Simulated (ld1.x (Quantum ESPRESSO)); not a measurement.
# Pm: generating and testing a TM potential

Do these settings give a usable potential? It is generated, then checked for transferability, scattering, ghosts and hardness.

Method: ld1.x (Quantum ESPRESSO) 7.5, PBE, scalar-relativistic.

## Step 1: The design

Typed settings, in words:

```json
{
  "element": "promethium (Pm, Z = 61)",
  "type": "norm-conserving Troullier–Martins (Kleinman–Bylander form)",
  "frozen core": "[Xe]",
  "valence charge": "7",
  "reference configuration": "4f4 5d1 6s2 6p0",
  "partial waves": "6s (bound): rc 3.65 bohr; 6p (bound, empty): rc 4.20 bohr; 4f (bound): rc 1.35 bohr; 5d (bound): rc 3.15 bohr",
  "local potential": "the d channel",
  "core correction": "a·sin(br)/r model core, default radius (core density twice the valence density)"
}
```

## Step 2: The generation run

File Pm.in:

```
 &input
   title='Pm', zed=61., rel=1, dft='PBE', iswitch=3,
   config='[Xe] 4f4 5d1 6s2 6p0',
   nld=4, rlderiv=4.55, eminld=-3.0, emaxld=5.0, deld=0.02
 /
 &inputp
   pseudotype=2, tm=.true., lloc=2,
   nlcc=.true.,
   file_pseudopw='Pm.UPF', file_wfcaegen='ae.wfc', file_wfcncgen='nc.wfc', file_beta='beta', file_chi='chi'
 /
4
6S  1  0   2.00   0.00  3.65  3.65  0.0
6P  2  1   0.00   0.00  4.20  4.20  0.0
4F  4  3   4.00   0.00  1.35  1.35  0.0
5D  3  2   1.00   0.00  3.15  3.15  0.0
 &test
   configts(1)='4f4 5d1 6s2 6p0'
 /
```

Command:

```bash
$ ld1.x < Pm.in > Pm.out
```

Output in Pm.out (without the banner and most projector matrices):

```text
     Program LD1 v.7.5
     --------------------------- All-electron run ----------------------------

     Pm
     scalar relativistic calculation

     atomic number is 61.00
     dft =PBE   lsd =0 sic =0 latt =0  beta=0.20 tr2=1.0E-14
     Exchange-correlation= PBE
                           (   1   4   3   4   0   0   0)
     mesh =1259 r(mesh) = 100.89962 a.u. xmin = -7.00 dx = 0.01250
     1 Ry =  13.60569312 eV, c = 137.03599908

     n l     nl                  e(Ry)          e(Ha)          e(eV)
     1 0     1S 1( 2.00)     -3309.6858     -1654.8429    -45030.5689
     2 0     2S 1( 2.00)      -538.5223      -269.2612     -7326.9696
     2 1     2P 1( 6.00)      -480.9335      -240.4668     -6543.4337
     3 0     3S 1( 2.00)      -117.8768       -58.9384     -1603.7952
     3 1     3P 1( 6.00)       -99.7975       -49.8988     -1357.8145
     4 0     4S 1( 2.00)       -23.8430       -11.9215      -324.4004
     4 1     4P 1( 6.00)       -17.8998        -8.9499      -243.5397
     3 2     3D 1(10.00)       -75.0258       -37.5129     -1020.7784
     5 0     5S 1( 2.00)        -3.3230        -1.6615       -45.2122
     5 1     5P 1( 6.00)        -1.8628        -0.9314       -25.3450
     4 2     4D 1(10.00)        -9.5039        -4.7520      -129.3075
     4 3     4F 1( 4.00)        -0.5497        -0.2749        -7.4792
     5 2     5D 1( 1.00)        -0.2085        -0.1042        -2.8366
     6 0     6S 1( 2.00)        -0.2889        -0.1445        -3.9313
     6 1     6P 1( 0.00)        -0.0984        -0.0492        -1.3388

     final scf error:  4.2E-15 reached in  30 iterations

     Etot =  -20040.960291 Ry,  -10020.480145 Ha, -272671.155609 eV

     Ekin =   21377.385604 Ry,   10688.692802 Ha,  290854.148303 eV
     Encl =  -48704.951213 Ry,  -24352.475606 Ha, -662664.619770 eV
     Eh   =    7743.191005 Ry,    3871.595502 Ha,  105351.480604 eV
     Exc  =    -456.585687 Ry,    -228.292844 Ha,   -6212.164745 eV

     normalization and overlap integrals

     s(1S/1S) =  1.000000  <r> =   0.0232  <r2> =    0.0007  r(max) =   0.0148
     s(2S/2S) =  1.000000  <r> =   0.0990  <r2> =    0.0116  r(max) =   0.0843
     s(2P/2P) =  1.000000  <r> =   0.0871  <r2> =    0.0093  r(max) =   0.0673
     s(3S/3S) =  1.000000  <r> =   0.2605  <r2> =    0.0775  r(max) =   0.2379
     s(3P/3P) =  1.000000  <r> =   0.2588  <r2> =    0.0776  r(max) =   0.2350
     s(4S/4S) =  1.000000  <r> =   0.5920  <r2> =    0.3953  r(max) =   0.5497
     s(4P/4P) =  1.000000  <r> =   0.6263  <r2> =    0.4460  r(max) =   0.5779
     s(3D/3D) =  1.000000  <r> =   0.2363  <r2> =    0.0657  r(max) =   0.1924
     s(5S/5S) =  1.000000  <r> =   1.4168  <r2> =    2.2563  r(max) =   1.2701
     s(5P/5P) =  1.000000  <r> =   1.6501  <r2> =    3.0906  r(max) =   1.4393
     s(4D/4D) =  1.000000  <r> =   0.6848  <r2> =    0.5437  r(max) =   0.6000
     s(4F/4F) =  1.000000  <r> =   0.9598  <r2> =    1.2156  r(max) =   0.6229
     s(5D/5D) =  1.000000  <r> =   2.8725  <r2> =   10.1134  r(max) =   2.0424
     s(6S/6S) =  1.000000  <r> =   4.1569  <r2> =   19.6114  r(max) =   3.5400
     s(6P/6P) =  1.000000  <r> =   5.7685  <r2> =   38.3161  r(max) =   4.7191

     ------------------------ End of All-electron run ------------------------

     --------------------- Generating NC pseudopotential ---------------------

      Generating local pot.: lloc=2, matching radius rcloc =   3.1500

      Computing core charge for nlcc:

       r > 2.40 : true rho core
       r < 2.40 : rho core = a sin(br)/r    a=   1.57  b=   1.13

      Integrated core pseudo-charge :   4.23

      Wfc   6S  rcut= 3.630  Using Troullier-Martins method

      Wfc   6P  rcut= 4.217  Using Troullier-Martins method

      Wfc   4F  rcut= 1.335  Using Troullier-Martins method

     ------------------- End of pseudopotential generation -------------------

     [... the all-electron block is printed once more ...]


     Computing logarithmic derivative in   4.57403
     Computing logarithmic derivative in   4.57403
     Computing the partial wave expansion
     R is outside the sphere for l=    0 j= 0.00
     R is outside the sphere for l=    1 j= 0.00
       no projector for channel:   2
     R is outside the sphere for l=    3 j= 0.00

     ---------------------- Testing the pseudopotential ----------------------

     Pm
     scalar relativistic calculation

     atomic number is 61.00   valence charge is  7.00
     dft =PBE   lsd =0 sic =0 latt =0  beta=0.20 tr2=1.0E-14
     mesh =1259 r(mesh) = 100.89962 xmin = -7.00 dx = 0.01250

     n l     nl             e AE (Ry)        e PS (Ry)    De AE-PS (Ry)
     4 3     4F   1( 4.00)       -0.54971       -0.54970       -0.00001
     3 2     5D   1( 1.00)       -0.20848       -0.20848        0.00000
     1 0     6S   1( 2.00)       -0.28895       -0.28895        0.00000
     2 1     6P   1( 0.00)       -0.09840       -0.09840       -0.00000

     eps = 1.0E-15  iter = 12

     Etot =  -20040.960291 Ry,  -10020.480145 Ha, -272671.155609 eV
     Etotps =   -29.357484 Ry,     -14.678742 Ha,    -399.428913 eV

     Ekin =     101.953841 Ry,      50.976921 Ha,    1387.152679 eV
     Encl =     -66.005256 Ry,     -33.002628 Ha,    -898.047263 eV
     Ehrt =      24.784115 Ry,      12.392057 Ha,     337.205060 eV
     Ecxc =     -10.110063 Ry,      -5.055032 Ha,    -137.554417 eV
     (Ecc =      -2.850626 Ry,      -1.425313 Ha,     -38.784739 eV)
     Epseu=     -79.980120 Ry,     -39.990060 Ha,   -1088.184971 eV

     ---------------------- End of pseudopotential test ----------------------
```

Run time: 2.4 s. Hardware: 1 thread of Neoverse-V2, shared host. (Generation and the later configuration tests together.)

All-electron and pseudo partial waves u(r) = r·R(r), from the program's wave files:

```tsv
r (bohr)	6p AE	6p PS	5d AE	5d PS
0.210	-0.0704	0.0013	0.1222	0.0039
0.420	0.0985	0.0053	-0.2272	0.0294
0.630	0.0652	0.0120	-0.2248	0.0900
0.840	-0.0670	0.0216	-0.0106	0.1859
1.050	-0.1617	0.0343	0.2198	0.3036
1.260	-0.1920	0.0501	0.3996	0.4219
1.470	-0.1710	0.0694	0.5193	0.5205
1.680	-0.1179	0.0923	0.5880	0.5874
1.890	-0.0489	0.1190	0.6189	0.6208
2.100	0.0252	0.1493	0.6236	0.6266
2.310	0.0977	0.1828	0.6115	0.6136
2.520	0.1651	0.2190	0.5893	0.5901
2.730	0.2257	0.2568	0.5613	0.5615
2.940	0.2787	0.2948	0.5306	0.5306
3.150	0.3243	0.3315	0.4989	0.4989
3.360	0.3626	0.3652	0.4673	0.4673
3.570	0.3939	0.3946	0.4363	0.4363
3.780	0.4187	0.4188	0.4061	0.4061
3.990	0.4374	0.4374	0.3770	0.3770
4.200	0.4505	0.4505	0.3490	0.3490
4.410	0.4585	0.4585	0.3224	0.3224
4.620	0.4621	0.4621	0.2971	0.2971
4.830	0.4619	0.4619	0.2732	0.2732
5.040	0.4584	0.4584	0.2508	0.2508
5.250	0.4522	0.4522	0.2299	0.2299
5.460	0.4438	0.4438	0.2104	0.2104
```

## Step 3: Configuration tests

File Pm.test.in:

```
 &input
   title='Pm', zed=61., rel=1, dft='PBE', iswitch=2,
   config='[Xe] 4f4 5d1 6s2 6p0'
 /
 &test
   file_pseudo='Pm.UPF', nconf=8,
   configts(1)='4f4 5d1 6s2 6p0',
   configts(2)='4f5 5d0 6s2 6p0',
   configts(3)='4f5 5d0 6s1 6p0',
   configts(4)='4f5 5d0 6s0 6p0',
   configts(5)='4f4 5d0 6s2 6p0',
   configts(6)='4f5 5d0 6s1 6p1',
   configts(7)='4f6 5d0 6s0 6p0',
   configts(8)='4f4 5d1 6s1 6p0'
 /
```

Command:

```bash
$ ld1.x < Pm.test.in > Pm.test.out
```

Pm.test.out, the pseudopotential blocks, each with the warnings that came before it:

```text
     BEWARE! Errors in PS-KS equations
     ---------------------- Testing the pseudopotential ----------------------

     Pm
     scalar relativistic calculation

     atomic number is 61.00   valence charge is  7.00
     dft =PBE   lsd =0 sic =0 latt =0  beta=0.20 tr2=1.0E-14
     mesh =1259 r(mesh) = 100.89962 xmin = -7.00 dx = 0.01250

     n l     nl             e AE (Ry)        e PS (Ry)    De AE-PS (Ry)
     4 3     4F   1( 4.00)       -0.54971       -0.54970       -0.00001
     3 2     5D   1( 1.00)       -0.20848       -0.20848        0.00000
     1 0     6S   1( 2.00)       -0.28895       -0.28895        0.00000
     2 1     6P   1( 0.00)       -0.09840       -0.09840       -0.00000

     eps = 2.2E-15  iter = 13

     Etot =  -20040.960291 Ry,  -10020.480145 Ha, -272671.155609 eV
     Etotps =   -29.357484 Ry,     -14.678742 Ha,    -399.428915 eV

     Ekin =     101.953840 Ry,      50.976920 Ha,    1387.152660 eV
     Encl =     -66.005257 Ry,     -33.002628 Ha,    -898.047265 eV
     Ehrt =      24.784115 Ry,      12.392057 Ha,     337.205062 eV
     Ecxc =     -10.110063 Ry,      -5.055032 Ha,    -137.554417 eV
     (Ecc =      -2.850626 Ry,      -1.425313 Ha,     -38.784739 eV)
     Epseu=     -79.980119 Ry,     -39.990059 Ha,   -1088.184954 eV

     ---------------------- End of pseudopotential test ----------------------

     BEWARE! Errors in PS-KS equations
     Warning: n=1, l=0 expected 0 nodes, found 3
     Warning: n=2, l=1 expected 0 nodes, found 3
     Warning: n=4, l=3 expected 0 nodes, found 1
     ---------------------- Testing the pseudopotential ----------------------

     Pm
     [...]
     n l     nl             e AE (Ry)        e PS (Ry)    De AE-PS (Ry)
     4 3     4F   1( 5.00)       -0.15819       -0.01424       -0.14395  !
     3 2     5D   1( 0.00)       -0.13249       -0.03975       -0.09274  !
     1 0     6S   1( 2.00)       -0.26032       -0.01526       -0.24506  !
     2 1     6P   1( 0.00)       -0.08965       -0.08965        0.00000

     eps = 7.9E-15  iter = 34

     Etot =  -20041.139296 Ry,  -10020.569648 Ha, -272673.591103 eV
     Etotps =    -2.952332 Ry,      -1.476166 Ha,     -40.168519 eV
     dEtot_ae =      -0.179006 Ry
     dEtot_ps =      26.405152 Ry,   Delta E=     -26.584158 Ry

     [...]
     ---------------------- End of pseudopotential test ----------------------

     ---------------------- Testing the pseudopotential ----------------------

     Pm
     [...]
     n l     nl             e AE (Ry)        e PS (Ry)    De AE-PS (Ry)
     4 3     4F   1( 5.00)       -0.59916       -0.48636       -0.11280  !
     3 2     5D   1( 0.00)       -0.53395       -0.51612       -0.01783  !
     1 0     6S   1( 1.00)       -0.61079       -0.61508        0.00429
     2 1     6P   1( 0.00)       -0.38764       -0.38764        0.00000

     eps = 4.0E-15  iter = 12

     Etot =  -20040.707645 Ry,  -10020.353822 Ha, -272667.718180 eV
     Etotps =   -29.044783 Ry,     -14.522392 Ha,    -395.174407 eV
     dEtot_ae =       0.252646 Ry
     dEtot_ps =       0.312701 Ry,   Delta E=      -0.060054 Ry

     [...]
     ---------------------- End of pseudopotential test ----------------------

     ---------------------- Testing the pseudopotential ----------------------

     Pm
     [...]
     n l     nl             e AE (Ry)        e PS (Ry)    De AE-PS (Ry)
     4 3     4F   1( 5.00)       -1.11651       -0.99860       -0.11791  !
     3 2     5D   1( 0.00)       -0.99993       -0.98209       -0.01784  !
     1 0     6S   1( 0.00)       -0.99884       -1.00894        0.01010  !
     2 1     6P   1( 0.00)       -0.71435       -0.71435        0.00000

     eps = 8.7E-15  iter = 10

     Etot =  -20039.903542 Ry,  -10019.951771 Ha, -272656.777802 eV
     Etotps =   -28.234692 Ry,     -14.117346 Ha,    -384.152557 eV
     dEtot_ae =       1.056749 Ry
     dEtot_ps =       1.122792 Ry,   Delta E=      -0.066042 Ry

     [...]
     ---------------------- End of pseudopotential test ----------------------

     ---------------------- Testing the pseudopotential ----------------------

     Pm
     [...]
     n l     nl             e AE (Ry)        e PS (Ry)    De AE-PS (Ry)
     4 3     4F   1( 4.00)       -1.17081       -1.21713        0.04633  !
     3 2     5D   1( 0.00)       -0.73773       -0.75092        0.01319  !
     1 0     6S   1( 2.00)       -0.72188       -0.72362        0.00175
     2 1     6P   1( 0.00)       -0.46059       -0.46059        0.00000

     eps = 6.5E-16  iter = 10

     Etot =  -20040.497911 Ry,  -10020.248956 Ha, -272664.864612 eV
     Etotps =   -28.889692 Ry,     -14.444846 Ha,    -393.064284 eV
     dEtot_ae =       0.462380 Ry
     dEtot_ps =       0.467792 Ry,   Delta E=      -0.005412 Ry

     [...]
     ---------------------- End of pseudopotential test ----------------------

     BEWARE! Errors in PS-KS equations
     Warning: n=3, l=2 expected 0 nodes, found 1
     ---------------------- Testing the pseudopotential ----------------------

     Pm
     [...]
     n l     nl             e AE (Ry)        e PS (Ry)    De AE-PS (Ry)
     4 3     4F   1( 5.00)       -0.24844       -0.00683       -0.24161  !
     3 2     5D   1( 0.00)       -0.20158       -0.20158        0.00000
     1 0     6S   1( 1.00)       -0.31078       -0.22927       -0.08152  !
     2 1     6P   1( 1.00)       -0.13099       -0.13099        0.00000

     eps = 4.3E-15  iter = 77

     Etot =  -20040.964074 Ry,  -10020.482037 Ha, -272671.207083 eV
     Etotps =    -3.245044 Ry,      -1.622522 Ha,     -44.151073 eV
     dEtot_ae =      -0.003783 Ry
     dEtot_ps =      26.112440 Ry,   Delta E=     -26.116223 Ry

     [...]
     ---------------------- End of pseudopotential test ----------------------

     BEWARE! Errors in PS-KS equations
     ---------------------- Testing the pseudopotential ----------------------

     Pm
     [...]
     n l     nl             e AE (Ry)        e PS (Ry)    De AE-PS (Ry)
     4 3     4F   1( 6.00)       -0.23252       -0.07779       -0.15473  !
     3 2     5D   1( 0.00)       -0.39225       -0.39225        0.00000
     1 0     6S   1( 0.00)       -0.52305       -0.52305        0.00000
     2 1     6P   1( 0.00)       -0.32756       -0.32756        0.00000

     eps = 3.4E-24  iter =  4

     Etot =  -20040.539892 Ry,  -10020.269946 Ha, -272665.435788 eV
     Etotps =    -3.317373 Ry,      -1.658687 Ha,     -45.135161 eV
     dEtot_ae =       0.420399 Ry
     dEtot_ps =      26.040111 Ry,   Delta E=     -25.619712 Ry

     [...]
     ---------------------- End of pseudopotential test ----------------------

     ---------------------- Testing the pseudopotential ----------------------

     Pm
     [...]
     n l     nl             e AE (Ry)        e PS (Ry)    De AE-PS (Ry)
     4 3     4F   1( 4.00)       -1.00049       -0.99618       -0.00431
     3 2     5D   1( 1.00)       -0.62818       -0.62873        0.00055
     1 0     6S   1( 1.00)       -0.65339       -0.65434        0.00095
     2 1     6P   1( 0.00)       -0.41185       -0.41185        0.00000

     eps = 4.8E-15  iter =  9

     Etot =  -20040.492897 Ry,  -10020.246448 Ha, -272664.796387 eV
     Etotps =   -28.889640 Ry,     -14.444820 Ha,    -393.063581 eV
     dEtot_ae =       0.467394 Ry
     dEtot_ps =       0.467843 Ry,   Delta E=      -0.000449 Ry

     [...]
     ---------------------- End of pseudopotential test ----------------------
```

3 tests gave no usable energy difference (4f5 5d0 6s2 6p0; 4f5 5d0 6s1 6p1; 4f6 5d0 6s0 6p0).

Energies count from the reference configuration 4f4 5d1 6s2 6p0; the error is all-electron less pseudo.

| valence configuration | charge | ΔE all-electron (eV) | error AE − PS (meV) |
| --- | --- | --- | --- |
| 4f5 5d0 6s1 6p0 | +1 | 3.437 | -817 |
| 4f5 5d0 6s0 6p0 | +2 | 14.378 | -899 |
| 4f4 5d0 6s2 6p0 | +1 | 6.291 | -74 |
| 4f4 5d1 6s1 6p0 | +1 | 6.359 | -6.1 |

## Step 4: Does it scatter like the atom?

Taken from the files of the generation run. The phase is arctan(r·u′/u) with u = r·R, unwrapped, with energies in Ry. A pole is an energy at which the radial function vanishes at the test radius. The pseudo phase is shifted by a multiple of π to meet the all-electron one at the reference energy. Levels narrower than the energy grid can be missing from the poles. The last column is the largest difference on the grid between −1 and +1 Ry.

```tsv
channel	radius (bohr)	reference (Ry)	poles AE	poles PS	window around the reference with phases within 0.05 rad (Ry)	largest difference near zero (rad)
s	4.57	-0.29	0.17, 2.93	-1.69, 0.17, 2.39	-1.7 to 0.9	0.029
p	4.57	-0.10	-1.86, 0.73, 3.68	-0.17, 0.77, 3.37	-0.1 to 1.9	3.135
d	4.57	-0.21	-0.09, 1.82	-0.09, 1.82, 4.95	below 3.1	0.005
f	4.57	-0.55	-0.55, 1.35, 3.61	-0.55, 1.40, 3.91	below 0.5	0.060
```

Phases (rad) along the scan:

```tsv
E (Ry)	p AE	p PS	d AE	d PS
-3.00	1.437	1.438	1.443	1.443
-2.52	1.423	1.424	1.430	1.430
-2.04	1.399	1.404	1.414	1.414
-1.56	-1.761	1.375	1.389	1.389
-1.08	-1.814	1.322	1.347	1.347
-0.60	-1.942	1.190	1.234	1.234
-0.12	-2.864	-2.862	-1.512	-1.512
0.36	-4.541	-4.525	-1.990	-1.990
0.84	-4.745	-4.732	-3.926	-3.921
1.32	-4.876	-4.861	-4.576	-4.575
1.80	-5.237	-5.228	-4.708	-4.708
2.28	-7.373	-7.465	-4.796	-4.797
2.76	-7.716	-7.752	-4.934	-4.940
3.24	-7.806	-7.837	-5.987	-6.170
3.72	-7.857	-7.895	-7.610	-7.631
4.20	-7.902	-7.968	-7.763	-7.772
4.68	-7.958	-8.179	-7.823	-7.830
```

## Step 5: Cutoff and ghost test in a Bessel basis

A separate test, outside the generator: the pseudo-atom's Hamiltonian at the reference potential is diagonalised in spherical Bessel functions j_l(qr) that vanish at 20 bohr, with q² up to the cutoff.

All-electron valence levels (Ry): 6s -0.2889, 6p -0.0984, 4f -0.5497, 5d -0.2085. The lowest levels of each channel (Ry) by cutoff; the last column sums, over occupied levels, occupation times the distance from the level at 400 Ry. A positive value at high cutoff is not a bound level.

```tsv
cutoff (Ry)	s #1	s #2	p #1	p #2	f #1	d #1	Σ f·Δε (mRy)
8	-1.6023	-0.2887	-0.0984	-0.0100	0.0934	-0.1746	2607.0
15	-1.6989	-0.2889	-0.1653	-0.0984	0.0934	-0.2076	2573.5
25	-1.6995	-0.2889	-0.1672	-0.0984	0.0934	-0.2085	2572.5
40	-1.6997	-0.2889	-0.1674	-0.0984	0.0934	-0.2085	2572.5
55	-1.6997	-0.2889	-0.1674	-0.0984	0.0934	-0.2085	2572.5
90	-1.6997	-0.2889	-0.1674	-0.0984	0.0933	-0.2085	2572.0
120	-1.6997	-0.2889	-0.1674	-0.0984	-0.2695	-0.2085	1120.8
180	-1.6997	-0.2889	-0.1674	-0.0984	-0.5432	-0.2085	25.9
200	-1.6997	-0.2889	-0.1674	-0.0984	-0.5485	-0.2085	4.9
260	-1.6997	-0.2889	-0.1674	-0.0984	-0.5494	-0.2085	1.3
300	-1.6997	-0.2889	-0.1674	-0.0984	-0.5495	-0.2085	0.7
400	-1.6997	-0.2889	-0.1674	-0.0984	-0.5497	-0.2085	0.0
```

The sum stays within 10 mRy from 200 Ry and within 1 mRy from 300 Ry. The sum leaves out empty levels, which can need more. Ghost test: ghost states, bound below the all-electron valence or empty levels of the same l: s at -23.1 eV, p at -2.28 eV.

## Step 6: Outcome

| quantity | value |
| --- | --- |
| cutoffs for 10 and 1 mRy, occupied levels | 200 Ry and 300 Ry |
| bound ghosts | s at -23.12 eV, p at -2.28 eV |
| largest test error (AE − PS) | -899 meV, for 4f5 5d0 6s0 6p0 (3 tests unsolved) |
| largest phase difference near zero energy, channels read | 3.135 rad |

**Reading.** A bound ghost (s, p) makes it unfit for use: electrons can fall into a state that the atom doesn't have. The worst unpolarised test, 4f5 5d0 6s0 6p0, is off by 899 meV on 14.4 eV; by total energies transferability rates as poor. Of the tests 3 gave no usable energy difference, which is a warning in itself. By its cutoff, 200 Ry for the looser tolerance, it is very hard. The slowest occupied level is 4f: taken alone it needs 230 Ry to come within 1 mRy, against 15 Ry for 5d. Near zero energy the largest phase difference among the channels read is 3.14 rad, in the p channel. A step near π is an extra or missing state, not a misfit of shape. The pseudo curves have poles with no partner nearby in the atom's: s at -1.69 Ry, p at -0.17 Ry. These are tests on the free atom; a crystal test is still owed.
